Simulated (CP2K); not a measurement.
# GFN1-xTB run of Si4H10 (SMILES [SiH3][SiH]([SiH3])[SiH3]), part 2 of 2

CP2K 2026.2. Earlier steps stand in the parts before.

**3. The doublet cation, same level**

molecule.xyz

```xyz
14

Si    -1.586600     0.449770    -1.468220
Si    -0.437700    -0.033320     0.509060
Si     1.124000     1.651140     0.941090
Si     0.660040    -2.085920     0.297480
H     -2.588800    -0.607930    -1.768740
H     -2.287510     1.758070    -1.365710
H     -0.615640     0.517850    -2.593590
H     -1.409520    -0.107160     1.639330
H      2.091010     1.722300    -0.187470
H      1.875310     1.366450     2.193260
H      0.452630     2.971990     1.075490
H      1.404530    -2.417500     1.542160
H      1.628750    -2.008150    -0.829180
H     -0.310500    -3.177580     0.015050
```

molecule.inp

```
&GLOBAL
   PROJECT molecule
   RUN_TYPE ENERGY
   PRINT_LEVEL MEDIUM
&END

&FORCE_EVAL
   METHOD QS
   &DFT
      CHARGE 1
      MULTIPLICITY 2
      LSD T
      &QS
         METHOD XTB
         EPS_DEFAULT 1.0E-10
         &XTB
            GFN_TYPE 1
            CHECK_ATOMIC_CHARGES F
         &END
      &END
      &POISSON
         PERIODIC NONE
         POISSON_SOLVER ANALYTIC
      &END
      &SCF
         SCF_GUESS ATOMIC
         EPS_SCF 1.0E-07
         MAX_SCF 40
         &OT
            MINIMIZER CG
            PRECONDITIONER FULL_SINGLE_INVERSE
         &END
         &OUTER_SCF
            EPS_SCF 1.0E-07
            MAX_SCF 10
         &END
      &END
      &PRINT
         &MOMENTS
            PERIODIC F
            REFERENCE COM
            MAX_MOMENT 1
         &END
         &MO_CUBES
            NLUMO 3
            NHOMO -1
            WRITE_CUBE F
         &END
         &HIRSHFELD OFF
         &END
      &END
   &END
   &SUBSYS
      &CELL
         ABC 16.7 18.1 16.8
         PERIODIC NONE
      &END
      &TOPOLOGY
         COORD_FILE_NAME molecule.xyz
         COORD_FILE_FORMAT XYZ
         &CENTER_COORDINATES
         &END
      &END
   &END
&END
```

Run with:

```bash
$ OMP_NUM_THREADS=1 cp2k.psmp molecule.inp > molecule.out
```

Standard output:

```text
CP2K| version string:                                       CP2K version 2026.2
 CP2K| Input file name                                              molecule.inp

 GLOBAL| Basis set file name                                           BASIS_SET
 GLOBAL| Potential file name                                           POTENTIAL
 GLOBAL| Coordinate file name                                       molecule.xyz
 GLOBAL| Method name                                                        CP2K
 GLOBAL| Project name                                                   molecule
 GLOBAL| Run type                                                         ENERGY
 GLOBAL| FFT library                                                       FFTW3
 GLOBAL| Diagonalization library                                       ScaLAPACK
 GLOBAL| Global print level                                               MEDIUM
 GLOBAL| Total number of message passing processes                             1
 GLOBAL| Number of threads for this process                                    1
 GLOBAL| CPU model name                     Intel(R) Xeon(R) Processor @ 2.70GHz

 CELL| Volume [angstrom^3]:                                          5078.136000
 CELL| Vector a [angstrom]:      16.700     0.000     0.000   |a| =    16.700000
 CELL| Vector b [angstrom]:       0.000    18.100     0.000   |b| =    18.100000
 CELL| Vector c [angstrom]:       0.000     0.000    16.800   |c| =    16.800000
 CELL| Angle (b,c), alpha [degree]:                                    90.000000
 CELL| Angle (a,c), beta  [degree]:                                    90.000000
 CELL| Angle (a,b), gamma [degree]:                                    90.000000
 CELL| Numerically orthorhombic:                                             YES
 CELL| Periodicity                                                          NONE

 GENERATE|  Preliminary Number of Bonds generated:                             0
 GENERATE|  Achieved consistency in connectivity generation.

 xTB| Parameter file                                             xTB1_parameters
 xTB| Basis expansion STO-NG                                                   6
 xTB| Basis expansion STO-NG for Hydrogen                                      4
 xTB| Repulsive pair potential accuracy                               0.1000E-09
 xTB| Repulsive enhancement factor                                      0.000000
 xTB| Halogen interaction potential                                            T
 xTB| Halogen interaction potential cutoff radius                         20.000
 xTB| Nonbonded interactions                                                   F
 xTB| vdW potential type:                                              DFTD3(BJ)
 xTB| D3 Dispersion: Parameter                                         dftd3.dat
 xTB| Huckel constants ks kp kd                        1.850     2.250     2.000
 xTB| Huckel constants ksp k2sh                                  2.080     2.850
 xTB| Mataga-Nishimoto exponent                                            2.000
 xTB| Repulsion potential exponent                                         1.500
 xTB| Coordination number scaling kcn(s) kcn(p) kc     0.006    -0.003    -0.005
 xTB| Electronegativity scaling                                           -0.007
 xTB| Halogen potential scaling kxr kx2                          1.300     0.440
 xTB| SCC mixer:                                                       AUTO
 xTB| tblite accuracy:                                                 1.000E+00
 xTB| tblite SCC mixer damping:                                            0.400
 xTB| tblite SCC mixer iterations:                                           250
 xTB| tblite SCC mixer memory:                                               250
 xTB| tblite SCC mixer solver:                                         GVD
 xTB| tblite SCC mixer omega0:                                         1.000E-02
 xTB| tblite SCC mixer min weight:                                     1.000E+00
 xTB| tblite SCC mixer max weight:                                     1.000E+05
 xTB| tblite SCC mixer weight factor:                                  1.000E-02

 vdW POTENTIAL|                                                   Pair Potential
 vdW POTENTIAL|          DFT-D3 (Version 3.1)
 vdW POTENTIAL|          Potential Form: S. Grimme et al, JCP 132: 154104 (2010)
 vdW POTENTIAL|          BJ Damping: S. Grimme et al, JCC 32: 1456 (2011)
 vdW POTENTIAL|          Cutoff Radius [Bohr]:                             15.00
 vdW POTENTIAL|          s6 Scaling Factor:                               1.0000
 vdW POTENTIAL|          a1 Damping Factor:                               0.6300
 vdW POTENTIAL|          s8 Scaling Factor:                               2.4000
 vdW POTENTIAL|          a2 Damping Factor:                               5.0000
 vdW POTENTIAL|          Cutoff for CN calculation:                   0.1000E-05

 ATOMIC KIND INFORMATION

  1. Atomic kind: Si                                    Number of atoms:       4

     Orbital Basis Set                                            Silicon_STO-6G

       Number of orbital shell sets:                                           3
       Number of orbital shells:                                               3
       Number of primitive Cartesian functions:                               18
       Number of Cartesian basis functions:                                   10
       Number of spherical basis functions:                                    9
       Norm type:                                                              2

[... 105 lines left out ...]
  Step     Update method      Time    Convergence         Total energy    Change
[... 9 lines left out ...]
  Core Hamiltonian energy:                                    -12.47363948608966
  Repulsive potential energy:                                   0.10190807932561
  Electronic energy:                                            0.08987762655594
  DFTB3 3rd order energy:                                       0.00701626625598
  Dispersion energy:                                           -0.00615879860346
  Correction for halogen bonding:                               0.00000000000000

  Total energy:                                               -12.28099631255559

  outer SCF iter =    1 RMS gradient =   0.66E-05 energy =        -12.2809963126

  ----------------------------------- OT ---------------------------------------
  Minimizer      : CG                  : conjugate gradient
  Preconditioner : FULL_SINGLE_INVERSE : inversion of
                                         H + eS - 2*(Sc)(c^T*H*c+const)(Sc)^T
  Precond_solver : DEFAULT
  Line search    : 2PNT                : 2 energies, one gradient
  stepsize       :    0.08000000                  energy_gap     :    0.08000000
  eps_taylor     :   0.10000E-15                  max_taylor     :             4
  ----------------------------------- OT ---------------------------------------

  Step     Update method      Time    Convergence         Total energy    Change
  ------------------------------------------------------------------------------
     1 OT CG       0.80E-01    0.1     0.00000646       -12.2809963216 -9.08E-09
     - OT LS       0.23E+00    0.0                      -12.2809963255
     2 OT CG       0.23E+00    0.0     0.00000327       -12.2809963282 -6.60E-09
[... 21 lines of this table left out ...]
    13 OT CG       0.22E+00    0.0     0.00000008       -12.2809963357 -6.24E-12

  *** SCF run converged in    13 steps ***

  Core Hamiltonian energy:                                    -12.47363885744140
  Repulsive potential energy:                                   0.10190807932561
  Electronic energy:                                            0.08987649883459
  DFTB3 3rd order energy:                                       0.00701674221479
  Dispersion energy:                                           -0.00615879860346
  Correction for halogen bonding:                               0.00000000000000

  Total energy:                                               -12.28099633566986

  outer SCF iter =    2 RMS gradient =   0.75E-07 energy =        -12.2809963357
  outer SCF loop converged in   2 iterations or  104 steps

 MULLIKEN POPULATION ANALYSIS

 # Atom  Element  Kind  Atomic population (alpha,beta)   Net charge  Spin moment
      1   Si         1           1.945685     1.654736     0.399579     0.290949
      2   Si         1           2.071299     1.704735     0.223966     0.366565
      3   Si         1           1.891355     1.789102     0.319543     0.102253
[... 10 lines of this table left out ...]
     14   H          2           0.518708     0.516095    -0.034802     0.002613
 # Total charge and spin        13.000000    12.000000     1.000000

 TB_DIPOLE| Dipole type                                             non-periodic
 TB_DIPOLE| Ref. Point [Bohr]      16.14913375      17.28861456      16.36874330
 TB_DIPOLE| Moment [a.u.]          -0.41572795       0.10807170      -0.33355580
 TB_DIPOLE| Moment [Debye]         -1.05667496       0.27469083      -0.84781420
 TB_DIPOLE| Derivative [a.u.]       0.00000000       0.00000000       0.00000000

 -------------------------------------------------------------------------------
 ----                             MULTIGRID INFO                            ----
 -------------------------------------------------------------------------------
 total grid count     :          1190              cutoff [a.u.]            1.00

 PW_GRID| Information for grid number                                          2
 PW_GRID| Cutoff [a.u.]                                                      1.0
 PW_GRID| spherical cutoff:                                                   NO
 PW_GRID|   Bounds   1             -7       7                Points:          15
 PW_GRID|   Bounds   2             -7       7                Points:          15
 PW_GRID|   Bounds   3             -7       7                Points:          15
 PW_GRID| Volume element (a.u.^3)   10.15         Volume (a.u.^3)     34268.9608
 PW_GRID| Grid span                                                    FULLSPACE

 POISSON| Solver                                                        ANALYTIC
 POISSON| Periodicity                                                       NONE

  Eigenvalues of the occupied subspace spin            1
 ---------------------------------------------
      -0.84580606     -0.80843586     -0.79880412     -0.74726378
      -0.64192199     -0.64084016     -0.62940081     -0.62749809
      -0.62708524     -0.62581776     -0.61561966     -0.56219866
      -0.55725766
 Fermi Energy [eV] :  -15.163752

  Eigenvalues of the occupied subspace spin            2
 ---------------------------------------------
      -0.84580606     -0.80843586     -0.79880412     -0.74726378
      -0.64192199     -0.64084016     -0.62940081     -0.62749809
      -0.62708524     -0.62581776     -0.61561966     -0.55725766
 Fermi Energy [eV] :  -15.163752

 ENERGY| Total FORCE_EVAL ( QS ) energy [hartree]            -12.280996335669856

 MEMORY| Estimated peak process memory [MiB]                                 206

 -------------------------------------------------------------------------------
 ----                             MULTIGRID INFO                            ----
 -------------------------------------------------------------------------------
 total grid count     :         18057              cutoff [a.u.]            1.00

 -------------------------------------------------------------------------------
 -                                                                             -
 -                                T I M I N G                                  -
 -                                                                             -
 -------------------------------------------------------------------------------
 SUBROUTINE                       CALLS  ASD         SELF TIME        TOTAL TIME
                                MAXIMUM       AVERAGE  MAXIMUM  AVERAGE  MAXIMUM
 CP2K                                 1  1.0    0.007    0.007    2.750    2.750
 qs_energies                          1  2.0    0.000    0.000    2.612    2.612
 scf_env_do_scf                       1  3.0    0.000    0.000    2.577    2.577
 scf_env_do_scf_inner_loop          104  4.0    0.023    0.023    2.500    2.500
 qs_scf_new_mos                     104  5.0    0.001    0.001    2.258    2.258
 qs_scf_loop_do_ot                  104  6.0    0.002    0.002    2.256    2.256
 ot_scf_mini                        104  7.0    0.004    0.004    2.113    2.113
 dbcsr_multiply_generic            3243  9.9    0.128    0.128    2.061    2.061
 ot_mini                            104  8.0    0.001    0.001    1.142    1.142
 qs_ot_get_derivative               106  9.0    0.001    0.001    1.037    1.037
 make_m2s                          6486 10.9    0.078    0.078    1.003    1.003
 qs_ot_get_derivative_taylor         77 10.0    0.003    0.003    0.744    0.744
 make_images                       6486 11.9    0.129    0.129    0.653    0.653
 qs_ot_get_p                        212  8.0    0.001    0.001    0.636    0.636
 multiply_cannon                   3243 10.9    0.225    0.225    0.456    0.456
 -------------------------------------------------------------------------------

 -------------------------------------------------------------------------------
```

Wall time 4.2 s (1 thread of Intel Xeon at 2.70GHz, shared host); peak memory 0.2 GiB.

**4. Summary of results**

This closing draws on all 2 parts.

At GFN1-xTB:

```
                                                 quantity          value
                             singlet Si4H10: total energy   -12.76938 Eh
singlet Si4H10: dipole moment (from atomic charges alone)         0.12 D
                              singlet Si4H10: HOMO energy      -11.32 eV
                              singlet Si4H10: LUMO energy       -7.60 eV
                            singlet Si4H10: HOMO–LUMO gap        3.72 eV
                        singlet Si4H10: dispersion energy  -16.17 kJ/mol
                             doublet cation: total energy   -12.28100 Eh
       doublet cation: HOMO energy (highest over α and β)      -15.16 eV
                        doublet cation: dispersion energy  -16.17 kJ/mol
       vertical ionisation energy (to the doublet cation)      13.290 eV
```

What this shows: Removing an electron at fixed nuclei costs 13.29 eV (306 kcal/mol). No empirical shift is applied, and without it xTB methods put this difference several eV too high. The dipole (singlet Si4H10) comes from point charges on the atoms alone, without atomic dipoles, so it is partial.
